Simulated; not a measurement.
# Sc2GaAs3: a trial structure relaxed, part 4 of 4

Where does this trial cell of Sc2GaAs3 go when cell and atoms are let free?

DFT PBE, scalar-relativistic, plane waves, PAW. The steps go on from the part before.

**6. Relaxation on the finer mesh**

The end of the coarse run is made exact in the group found at a tolerance of 0.06 Å and reduced to its primitive cell.

input.yaml

```yaml
crystal:
  lattice:
    - [5.0415754912, 0.0, 0.0]
    - [-2.5207877456, 4.3661324505, 0.0]
    - [0.0, 0.0, 7.2676844476]
  atoms:
    - { symbol: Sc, position: [0.6666666667, 0.3333333333, 0.5], spin: 0.48 }
    - { symbol: Sc, position: [0.3333333333, 0.6666666667, 0.5], spin: 0.24 }
    - { symbol: Ga, position: [0.0, 0.0, 0.0] }
    - { symbol: As, position: [0.3333333333, 0.6666666667, 0.1629140935] }
    - { symbol: As, position: [0.3333333333, 0.6666666667, 0.8370859065] }
    - { symbol: As, position: [0.6666666667, 0.3333333333, 0.0] }
basis:
  ecutwfc: 420
kpoints:
  mp_grid: { grid: [12, 12, 6] }
hamiltonian:
  xc: pbe
scf:
  occupations: { method: gaussian, width: 0.1 }
output:
  forces: true
  stress: true
  eigenvalues: true
  populations: true
  write_density: true
  write_potential: true
  elf: true
  volumetric_format: npy
magnetization:
  spin_polarized: true
relax:
  adjacent_minimum: "off"
  f_tol: 0.01
  max_steps: 80
  cell: { stress_tol: 0.05 }
```

Launch:

```
$ dft run input.yaml --threads 1 --pin off --max-ram 2560MiB --backend cpu --events-out ev --progress --plain --runs-dir out
```

The log of the run:

```text
Warning: RAYON_NUM_THREADS=1 ignored (pool sized by the plan → 1); use --threads N
Engine: dft, x86_64-unknown-linux-gnu
Pseudopotentials: kind: paw
Pseudopotential: Sc, paw, valence charge 11, recommended cutoff 420 eV (normal), Sc.paw
Pseudopotential: Ga, paw, valence charge 13, recommended cutoff 420 eV (normal), Ga.paw
Pseudopotential: As, paw, valence charge 15, recommended cutoff 420 eV (normal), As.paw
Functional definition: PBE
  parameter kappa = 0.804
  parameter beta = 0.06672455060314922
  exchange = pbe_x(kappa = kappa, mu = beta*pi^2/3)
  correlation = pbe_c(beta = beta)
Crystal: 6 atoms, lattice volume = 159.978 Å³
Basis set: ecut = 420 eV, 3139 PW (Γ), exchange–correlation on 72×72×100 points (8 copies of the dense FFT grid, shifted against one another)
Bands: 49, of which v1, the nominal top of the filled ones, is band 40 counted from 1 (39 counted from 0)
Symmetry: 12 space group operations
Space group: P-6m2 (ITA 187), of the structure as read, at distance tolerance 5.4e-5 Å
Magnetic group: BNS 187.209 (UNI 1439), of the structure as read, at distance tolerance 5.4e-5 Å
k-points: 76 of 864 (time reversal used)
Non-local potential: Sc, projectors of the file, l = 0: 3, l = 1: 2, l = 2: 3, l = 3: 1
Non-local potential: Ga, projectors of the file, l = 0: 2, l = 1: 2, l = 2: 3, l = 3: 1
Non-local potential: As, projectors of the file, l = 0: 2, l = 1: 2, l = 2: 3, l = 3: 1
PAW form: soft (Blöchl's): semilocal exchange-correlation on the pseudo side does not see the compensation charge
PAW one-centre angular grid: Sc, 590 points (default); XC on 64 Gauss nodes
PAW one-centre angular grid: Ga, 590 points (default); XC on 64 Gauss nodes
PAW one-centre angular grid: As, 590 points (default); XC on 64 Gauss nodes
Initial density: superposition of atomic densities (chi_scale 0.1, normalization cell, long waves kept (reshape's long-wave potential 0.19 eV rms))
Starting moments: Σ|m| = 0.72 μB on 2 of 6 sites
Initial wavefunctions: pseudopotential atomic-orbital guess
Functional: x = pbe(κ = 0.804, μ = 0.2195149727645171), c = pbe(β = 0.06672455060314922)
SCF iter   1: F=—  HF=-22620.748624 eV  |F-HF|=—  |Δ(HF+E_count)|=         —  Δρ=3.31e-2 (↑3.30e-2 ↓3.31e-2)  dr2=4.06e1  dr2_m=7.95e-3  M=0.656 μB ∫|m|=0.751 μB  β_m=0.30  ethr=3.10e-3  ⟨swp⟩=5.8  Hψ=26788  notcnv=0
Mixer restart at iter 1: flushing history
preconditioner: auto → Kerker (q_TF=auto, 2.431 Å⁻¹)  [metal: Δε(μ)=0.008 eV  Ē_g=7.879 eV  σ=0.100 eV  W_gap=0.04  n_scr=34 (ndim 8)  ℏωp=17.1 eV  f_vac=0.017  D(μ)=6.41/eV (n_scr^D=54)]
spin=Collinear: Kerker preconditioning applied to the charge; magnetization (m = ρ↑ − ρ↓) channel mixes plain (no charge-response kernel on spin).
SCF iter   2: F=—  HF=-22620.916276 eV  |F-HF|=—  |Δ(HF+E_count)|=   1.68e-1  Δρ=2.20e-2 (↑2.20e-2 ↓2.12e-2)  dr2=2.14e1  dr2_m=6.61e-3  M=0.756 μB ∫|m|=0.838 μB  β_m=0.57  ethr=3.10e-3  ⟨swp⟩=3.2  Hψ=12499  notcnv=0  defer=284
SCF iter   3: F=—  HF=-22618.891767 eV  |F-HF|=—  |Δ(HF+E_count)|=    2.02e0  Δρ=8.56e-3 (↑8.56e-3 ↓7.59e-3)  dr2=5.70e-1  dr2_m=1.37e-3  M=0.794 μB ∫|m|=0.902 μB  β_m=0.63  ethr=3.10e-3  ⟨swp⟩=3.2  Hψ=11966  notcnv=0  defer=317
SCF iter   4: F=—  HF=-22619.260579 eV  |F-HF|=—  |Δ(HF+E_count)|=   3.69e-1  Δρ=3.69e-3 (↑3.69e-3 ↓3.15e-3)  dr2=1.13e-1  dr2_m=4.36e-4  M=0.749 μB ∫|m|=0.870 μB  β_m=0.62  ethr=7.12e-4  ⟨swp⟩=2.8  Hψ=15813  notcnv=0  defer=297
SCF iter   5: F=—  HF=-22619.278176 eV  |F-HF|=—  |Δ(HF+E_count)|=         —  Δρ=1.97e-3 (↑1.97e-3 ↓1.52e-3)  dr2=3.98e-2  dr2_m=9.53e-4  M=0.663 μB ∫|m|=0.782 μB  β_m=0.62  ethr=1.41e-4  ⟨swp⟩=2.0  Hψ=11205  notcnv=0  defer=297
Mixer restart at iter 5: flushing history
SCF iter   6: F=—  HF=-22619.275065 eV  |F-HF|=—  |Δ(HF+E_count)|=   3.11e-3  Δρ=1.16e-3 (↑1.16e-3 ↓9.97e-4)  dr2=1.50e-2  dr2_m=5.11e-4  M=0.629 μB ∫|m|=0.742 μB  β_m=0.81  ethr=4.97e-5  ⟨swp⟩=2.0  Hψ=10119  notcnv=0  defer=297
SCF iter   7: F=—  HF=-22619.274820 eV  |F-HF|=—  |Δ(HF+E_count)|=   2.45e-4  Δρ=7.49e-4 (↑6.79e-4 ↓7.49e-4)  dr2=5.42e-3  dr2_m=2.65e-4  M=0.570 μB ∫|m|=0.674 μB  β_m=0.72  ethr=1.88e-5  ⟨swp⟩=2.0  Hψ=10065  notcnv=0  defer=297
SCF iter   8: F=—  HF=-22619.273766 eV  |F-HF|=—  |Δ(HF+E_count)|=   1.05e-3  Δρ=4.72e-4 (↑4.17e-4 ↓4.72e-4)  dr2=1.01e-3  dr2_m=2.27e-4  M=0.522 μB ∫|m|=0.618 μB  β_m=0.82  ethr=6.78e-6  ⟨swp⟩=2.0  Hψ=10053  notcnv=0  defer=297
SCF iter   9: F=—  HF=-22619.274168 eV  |F-HF|=—  |Δ(HF+E_count)|=   4.03e-4  Δρ=4.95e-4 (↑4.95e-4 ↓3.55e-4)  dr2=1.85e-4  dr2_m=2.46e-4  M=0.462 μB ∫|m|=0.548 μB  β_m=0.91  ethr=1.26e-6  ⟨swp⟩=2.0  Hψ=10217  notcnv=0  defer=295
SCF iter  10: F=—  HF=-22619.274489 eV  |F-HF|=—  |Δ(HF+E_count)|=   3.21e-4  Δρ=4.40e-4 (↑4.40e-4 ↓3.42e-4)  dr2=1.16e-4  dr2_m=2.18e-4  M=0.428 μB ∫|m|=0.509 μB  β_m=0.73  ethr=2.31e-7  ⟨swp⟩=2.0  Hψ=11285  notcnv=0  defer=295
SCF iter  11: F=—  HF=-22619.274973 eV  |F-HF|=—  |Δ(HF+E_count)|=   4.84e-4  Δρ=3.29e-4 (↑3.10e-4 ↓3.29e-4)  dr2=3.35e-5  dr2_m=1.47e-4  M=0.366 μB ∫|m|=0.436 μB  β_m=0.42  ethr=1.44e-7  ⟨swp⟩=2.9  Hψ=13965  notcnv=0  defer=295
SCF iter  12: F=—  HF=-22619.275302 eV  |F-HF|=—  |Δ(HF+E_count)|=   3.29e-4  Δρ=2.79e-4 (↑2.63e-4 ↓2.79e-4)  dr2=6.64e-6  dr2_m=1.07e-4  M=0.315 μB ∫|m|=0.376 μB  β_m=0.46  ethr=4.19e-8  ⟨swp⟩=3.0  Hψ=14387  notcnv=0  defer=291
SCF iter  13: F=—  HF=-22619.275661 eV  |F-HF|=—  |Δ(HF+E_count)|=   3.59e-4  Δρ=2.15e-4 (↑1.89e-4 ↓2.15e-4)  dr2=8.53e-6  dr2_m=5.91e-5  M=0.248 μB ∫|m|=0.296 μB  β_m=0.49  ethr=8.30e-9  ⟨swp⟩=3.3  Hψ=15268  notcnv=0  defer=287
SCF iter  14: F=—  HF=-22619.275920 eV  |F-HF|=—  |Δ(HF+E_count)|=   2.60e-4  Δρ=1.47e-4 (↑1.47e-4 ↓1.08e-4)  dr2=1.32e-5  dr2_m=2.31e-5  M=0.165 μB ∫|m|=0.197 μB  β_m=1.00  ethr=8.30e-9  ⟨swp⟩=3.8  Hψ=17264  notcnv=0  defer=287
SCF iter  15: F=—  HF=-22619.276101 eV  |F-HF|=—  |Δ(HF+E_count)|=   1.80e-4  Δρ=1.23e-4 (↑3.88e-5 ↓1.23e-4)  dr2=7.30e-5  dr2_m=4.77e-6  M=0.031 μB ∫|m|=0.037 μB  β_m=0.91  ethr=8.30e-9  ⟨swp⟩=4.0  Hψ=17750  notcnv=0  defer=285
SCF iter  16: F=—  HF=-22619.276103 eV  |F-HF|=—  |Δ(HF+E_count)|=   2.35e-6  Δρ=4.27e-5 (↑4.27e-5 ↓2.70e-5)  dr2=1.43e-5  dr2_m=2.87e-7  M=-0.032 μB ∫|m|=0.038 μB  β_m=0.95  ethr=8.30e-9  ⟨swp⟩=3.2  Hψ=15628  notcnv=0  defer=277
SCF iter  17: F=—  HF=-22619.276109 eV  |F-HF|=—  |Δ(HF+E_count)|=   6.34e-6  Δρ=3.32e-5 (↑1.26e-5 ↓3.32e-5)  dr2=5.68e-6  dr2_m=4.21e-7  M=-0.013 μB ∫|m|=0.015 μB  β_m=0.86  ethr=8.30e-9  ⟨swp⟩=3.0  Hψ=14054  notcnv=0  defer=277
SCF iter  18: F=—  HF=-22619.276110 eV  |F-HF|=—  |Δ(HF+E_count)|=   6.56e-7  Δρ=1.83e-5 (↑8.66e-6 ↓1.83e-5)  dr2=2.38e-6  dr2_m=9.89e-8  M=-0.005 μB ∫|m|=0.006 μB  β_m=0.84  ethr=7.10e-9  ⟨swp⟩=2.0  Hψ=12994  notcnv=0  defer=277
SCF iter  19: F=—  HF=-22619.276110 eV  |F-HF|=—  |Δ(HF+E_count)|=   1.88e-7  Δρ=8.87e-6 (↑4.87e-6 ↓8.87e-6)  dr2=5.88e-7  dr2_m=1.97e-8  M=-0.001 μB ∫|m|=0.002 μB  β_m=0.92  ethr=2.97e-9  ⟨swp⟩=2.0  Hψ=11052  notcnv=0  defer=277
SCF iter  20: F=—  HF=-22619.276110 eV  |F-HF|=—  |Δ(HF+E_count)|=   3.18e-8  Δρ=2.35e-6 (↑2.25e-6 ↓2.35e-6)  dr2=5.41e-8  dr2_m=6.36e-10  M=0.001 μB ∫|m|=0.001 μB  β_m=0.96  ethr=7.35e-10  ⟨swp⟩=2.0  Hψ=11087  notcnv=0  defer=277
SCF iter  21: F=—  HF=-22619.276110 eV  |F-HF|=—  |Δ(HF+E_count)|=   8.52e-9  Δρ=1.56e-6 (↑8.74e-7 ↓1.56e-6)  dr2=2.25e-8  dr2_m=3.28e-10  M=0.001 μB ∫|m|=0.001 μB  β_m=0.86  ethr=6.77e-11  ⟨swp⟩=11.8  Hψ=48429  notcnv=0
SCF iter  22: F=—  HF=-22619.276110 eV  |F-HF|=—  |Δ(HF+E_count)|=  1.71e-10  Δρ=4.92e-7 (↑4.43e-7 ↓4.92e-7)  dr2=1.38e-9  dr2_m=1.33e-10  M=0.000 μB ∫|m|=0.000 μB  β_m=0.72  ethr=2.81e-11  ⟨swp⟩=6.9  Hψ=35814  notcnv=0
SCF iter  23: F=-22619.276110 eV  HF=-22619.276110 eV  |F-HF|=7.13e-10  |Δ(HF+E_count)|=  3.67e-10  Δρ=2.31e-7 (↑2.31e-7 ↓1.96e-7)  dr2=1.00e-9  dr2_m=6.28e-12  M=0.000 μB ∫|m|=0.000 μB  ethr=1.73e-12  ⟨swp⟩=4.3  Hψ=36176  notcnv=0
WARN: the starting moments were not kept: the SCF closed with an absolute magnetisation of 6.5e-5 μB, where they sum to 0.72 μB in size (2 sites). That is at most 0.1 of that sum. Measured as dr2_m measures the in/out step, that magnetisation stands 5.1e-10 eV from none, at or under the dr2_threshold of 1.0e-7 eV: it is no larger than a step whose dr2_m would equal this threshold. The system may hold no moment; this SCF shows only that its start led to no more than that. To try another start: raise the starting moments (crystal.atoms[].spin, magnetization.per_species, magnetization.initial_magnetization, or on a non-collinear deck that types none of these the spinor_matrix: blocks that start its atoms; where the total moment is fixed, keep their sum and leave initial_magnetization as it is; typed ones take the place of any that the run laid by itself, positive ones on a crystal's lanthanoids without a Hubbard term where scf.initial_density.shell_occupations: [] is typed) or, if the notice of its spin-set hold's release reads "site moments contracting" or "site moments show no strong build", lengthen the hold (scf.mixing.spin_hold: { on: { confirm: 4 } }). Each may lead to a state that holds a moment. A second SCF, from the converged charge density, with the starting moments and any scf.initial_density.shell_occupations laid on it anew, would have followed, and was not run: the deck does not ask for one (magnetization.retry_lost_moments is false, the default). To let it run, set magnetization.retry_lost_moments: true and run the deck again, where that key's refused combinations let it; where memory then withholds it, that run's warning says so.
SCF 1 converged in 23 iterations: F = -22619.276110 eV  dr2 = 1.00e-9
relax step   1: F+E_penalty+E_count = -22619.27611032 eV  Δ(F+E_penalty+E_count) = +0.000e0 eV  max|allowed force component| = 1.133e-2 eV/Å  Δτ_max = 0.0000 Å  P = -0.026 GPa  Ω = 159.978 Å³  (23 SCF iters, dr2 threshold 1.00e-7 eV, accepted)
[... 16 lines left out ...]
relax step   2: F+E_penalty+E_count = -22619.27623446 eV  Δ(F+E_penalty+E_count) = -1.241e-4 eV  max|allowed force component| = 8.197e-3 eV/Å  Δτ_max = 0.0002 Å  P = -0.003 GPa  Ω = 159.979 Å³  energy of the carried Pulay correction = -1.412e-7 eV  (6 SCF iters, dr2 threshold 6.12e-8 eV, accepted)
[... 16 lines left out ...]
relax step   3: F+E_penalty+E_count = -22619.27625578 eV  Δ(F+E_penalty+E_count) = -2.132e-5 eV  max|allowed force component| = 4.575e-3 eV/Å  Δτ_max = 0.0007 Å  P = -0.007 GPa  Ω = 160.100 Å³  energy of the carried Pulay correction = -1.753e-5 eV  (10 SCF iters, dr2 threshold 9.75e-9 eV, accepted)
[... 11 lines left out ...]
relax step   4: F+E_penalty+E_count = -22619.27627619 eV  Δ(F+E_penalty+E_count) = -2.040e-5 eV  max|allowed force component| = 4.582e-3 eV/Å  Δτ_max = 0.0000 Å  P = -0.007 GPa  Ω = 160.100 Å³  stress off target by 7.85e-3 GPa  SCF on the basis re-selected at this cell (its energy is not comparable with the rows above)  (4 SCF iters)
basis re-selected at this cell: Δ(F+E_penalty+E_count) = -2.040e-5 eV, ΔP = -0.000 GPa vs the last step (what re-selecting the basis moved, of the pressure what is left beyond the Pulay correction that the steps carried, after the strain that the cell walked since its last selection, with what the two solves' SCF thresholds leave and, on support functions, any second-order correction that the steps lacked; it is no measure of the basis error at this ecutwfc). This SCF's stress stands 7.85e-3 GPa from its target on what of the cell is left free (relax.cell.stress_tol is 5.00e-2 GPa) and its largest allowed force component is 4.58e-3 eV/Å (relax.f_tol is 1.00e-2 eV/Å): within both
SCF converged after 4 iterations
Magnetization: -0.0005 μB (39.9998 up, 40.0002 down)
Absolute magnetization: 0.0005 μB (∫|ρ↑−ρ↓|, with the PAW one-centre terms)
Spin contamination: 0.0000 ħ² per cell (⟨S²⟩ above its minimum at these occupations)
Per-site moments (μB) at R_I (Å): [(-0.000208081657180933, 1.2020290372908977), (-9.626700237335349e-5, 1.009436599184983), (-2.0541973260572865e-6, 1.2020290372908977), (7.927556049356339e-6, 0.9746419446137121), (7.92755604912705e-6, 0.9746419446137121), (-1.4815616828645007e-5, 1.2020290372908977)]
Free energy (F): -22619.276276 eV
Harris-Foulkes:  -22619.276276 eV  (|F-HF|=0.00e0)
Internal energy: -22619.245539 eV  (E = F + TS)
E sigma→0 (E₀):  -22619.260908 eV
Entropy (-TS):   -0.030737 eV (-5.123 meV/atom)
Fermi energy:    7.657622 eV
--- Per-component energies (eV) ---
  E_band       = -1266.307984
  E_kinetic    = 940.953437
  E_local      = -10774.897205  (includes V_loc(G=0)·N_el)
  E_nonlocal   = -1419.936920
  E_hartree    = 5238.217648
  E_xc         = -512.139737
  E_vxc        = -549.171173  (∫ρ·V_xc dr)
  E_paw        = -9400.849088  (= ΣΔE_a)
  E_vpaw       = 60.308726  (= ΣTr[D̂ρ^β])
  E_aug_tail   = -0.000060  (compensation charges beyond the density's cutoff)
  E_ewald      = -6690.593615
  E_smearing   = -0.030737  (= −TS)
  E_closure    = -0.000000  (closes the sum)
  Σ components = -22619.276276   (vs F -22619.276276, Δ=0.00e0)
--- Forces (eV/Å), atoms counted from 1 ---
  atom   1  Sc    -0.00000000     0.00000000     0.00000000
  atom   2  Sc     0.00000000     0.00000000     0.00000000
  atom   3  Ga     0.00000000    -0.00000000     0.00000000
  atom   4  As    -0.00000000    -0.00000000     0.00458159
  atom   5  As    -0.00000000     0.00000000    -0.00458159
  atom   6  As     0.00000000     0.00000000     0.00000000
  max |Σ_I F_I| component: 6.07e-17 eV/Å
--- Stress (GPa, compression-positive) ---
       -0.006987       0.000000       0.000000
        0.000000      -0.006987       0.000000
        0.000000       0.000000      -0.007854
  P = ⅓ Tr σ = -0.0073 GPa (-0.073 kbar)
--- Band table (eV; the first three rows and the last of 152) ---
  k-point 0 ↑: bands = ["-42.6546", "-41.6796", "-28.4533", "-28.3650", "-28.3650", "-28.3432", "-28.3432", "-28.3057", "-28.3057", "-28.3012", "-28.3012", "-28.2991", "-28.2991", "-28.2939", "-28.2881", "-28.2881", "-28.2849", "-21.4029", "-21.2673", "-21.2673", "-20.4275", "-20.3568", "-20.3568", "-7.1621", "-7.1110", "-7.1110", "-7.0911", "-7.0911", "-5.7129", "-1.8956", "-1.7913", "2.6842", "4.0902", "4.0902", "4.1136", "5.7633", "5.7633", "6.0048", "6.2668", "6.4642", "6.4642", "8.4155", "8.4155", "8.7666", "8.7666", "8.8935", "9.0322", "9.0322", "9.8836"]
[... 3 lines left out ...]
--- Relaxed structure (3 steps of the walk, 3 accepted, 1 SCFs on fresh bases) ---
  F+E_penalty+E_count = -22619.27627619 eV   max|allowed force component| = 4.582e-3 eV/Å   (the final SCF, on the basis selected at the relaxed cell)
  cell:  # Å, volume = 160.1000 Å³
    - [5.0472130054810656, 0.0, 0.0]
    - [-2.5236065027405328, 4.37101468105781, 0.0]
    - [0.0, 0.0, 7.257006407233159]
  atoms:
    - { symbol: Sc, position: [0.6666666666666667, 0.33333333333333337, 0.5] }
    - { symbol: Sc, position: [0.33333333333333337, 0.6666666666666667, 0.5] }
    - { symbol: Ga, position: [-1.850371707681668e-17, -3.3923481307901146e-17, 0.0] }
    - { symbol: As, position: [0.33333333333333337, 0.6666666666666667, 0.1627922188565034] }
    - { symbol: As, position: [0.33333333333333337, 0.6666666666666667, 0.8372077811434966] }
    - { symbol: As, position: [0.6666666666666667, 0.33333333333333337, 0.0] }
--- Löwdin populations: 6 sites ---
  site symbol       q [e]    m [muB]
     0     Sc     10.5374    -0.0003
     1     Sc     10.7447    -0.0002
     2     Ga     13.1894     0.0000
     3     As     15.1090     0.0000
     4     As     15.1090     0.0000
     5     As     15.0409    -0.0000
  spilling = 0.003371 (of n_electrons = 80.000000)
```

Run time: 20 min. Hardware: 1 thread of Intel Xeon at 2.50GHz (Skylake/Cascade Lake), shared host; peak memory 1.1 GiB.

The steps of the relaxation:

| step | energy from step 1 (eV/cell) | largest force component (eV/Å) | pressure (GPa) | volume (Å³) |
| --- | --- | --- | --- | --- |
| 1 | 0.0000 | 0.0113 | -0.03 | 159.98 |
| 2 | -0.0001 | 0.0082 | 0.00 | 159.98 |
| 3 | -0.0001 | 0.0046 | -0.01 | 160.10 |
| 4 | -0.0002 | 0.0046 | -0.01 | 160.10 |

Step 1 is the start. Step 4 repeats the geometry before it on a plane-wave basis chosen anew for that cell, so its energy need not be comparable with the rows above.

|  | before | after | change |
| --- | --- | --- | --- |
| a (Å) | 5.042 | 5.047 | +0.1 % |
| b (Å) | 5.042 | 5.047 | +0.1 % |
| c (Å) | 7.268 | 7.257 | -0.1 % |
| volume (Å³/atom) | 26.66 | 26.68 | +0.1 % |
| shortest distance (Å) | 2.368 | 2.363 | -0.2 % |
| space group (0.01 Å) | P-6m2 | P-6m2 | same |

The run keeps the 12 symmetry operations of the start, so it could not have lowered the symmetry.

Site by site:

| atom | Löwdin electrons |
| --- | --- |
| Sc1 | 10.54 |
| Sc2 | 10.74 |
| Ga3 | 13.19 |
| As4 | 15.11 |
| As5 | 15.11 |
| As6 | 15.04 |

The Löwdin counts miss 0.27 of the 80 electrons, which the atomic orbitals do not span, so they are no charges.

Density in a lattice plane of the grid's cell (edges 5.05 and 7.26 Å, at 0.667 of the third edge), which holds Sc and As.

Ten even steps from '0' (0.03 e/Å³) to '9' (25.52 e/Å³):
```
0000000000000000
0000122000000000
0000397200000000
0000265100000000
0000010000000000
0000000000000000
0000000000000000
0000000000000000
0000122100000000
0000222100000000
0000122100000000
0000000000000000
0000000000000000
0000000000000000
0000010000000000
0000265100000000
0000397200000000
0000122000000000
0000000000000000
0000000000000000
```
Columns run along the first of these edges and rows up along the second, over one cell in 16 and 20 even steps from the bottom left corner. Atoms in the plane (fractional): Sc at (0.33, 0.50), As at (0.33, 0.16), As at (0.33, 0.84).

ELF in the same plane.

Ten even steps from '0' (0.07) to '9' (0.73):
```
1146788763124553
1367634675212332
2588422587411111
2799533799510000
3799988999520000
3578888887420001
3321111112321002
4201587400332113
5216978940343223
5218813961353224
5216978940343223
4201587400332113
3321111112321002
3578888887420001
3799988999520000
2799533799510000
2588422587411111
1367634675212332
1146788763124553
2126899852124554
```
Columns run along the first of these edges and rows up along the second, over one cell in 16 and 20 even steps from the bottom left corner. Atoms in the plane (fractional): Sc at (0.33, 0.50), As at (0.33, 0.16), As at (0.33, 0.84).

Both are smooth fields of the valence electrons: close to the nuclei they are not physical.

Maxima of ELF outside the ion cores: 0.73 on the As–As line, 1.2 Å from As; 0.65 in the shell around As, 0.9 Å from As.

**7. Results**

What follows sums up all 4 parts. Changes of volume or cell count from the first structure of part 1.

| quantity | value |
| --- | --- |
| symmetry at the end (tolerance 0.05 Å) | space group P-6m2 (No. 187) |
| conventional cell | a = 5.047 Å, b = 5.047 Å, c = 7.257 Å, α = 90.00°, β = 90.00°, γ = 120.00° |
| volume | 26.68 Å³/atom |
| energy over the elements | +0.63 eV/atom |
| gap on the mesh | none (metal) |

**Reading.** The space group P-6m2 (No. 187) is kept, and the volume per atom grows by 17.8 % from the first guess. With a positive formation energy it can't be a ground state. No finished test with a distortion of lower symmetry is shown, so the end may be a saddle point. Other magnetic orders were not searched.
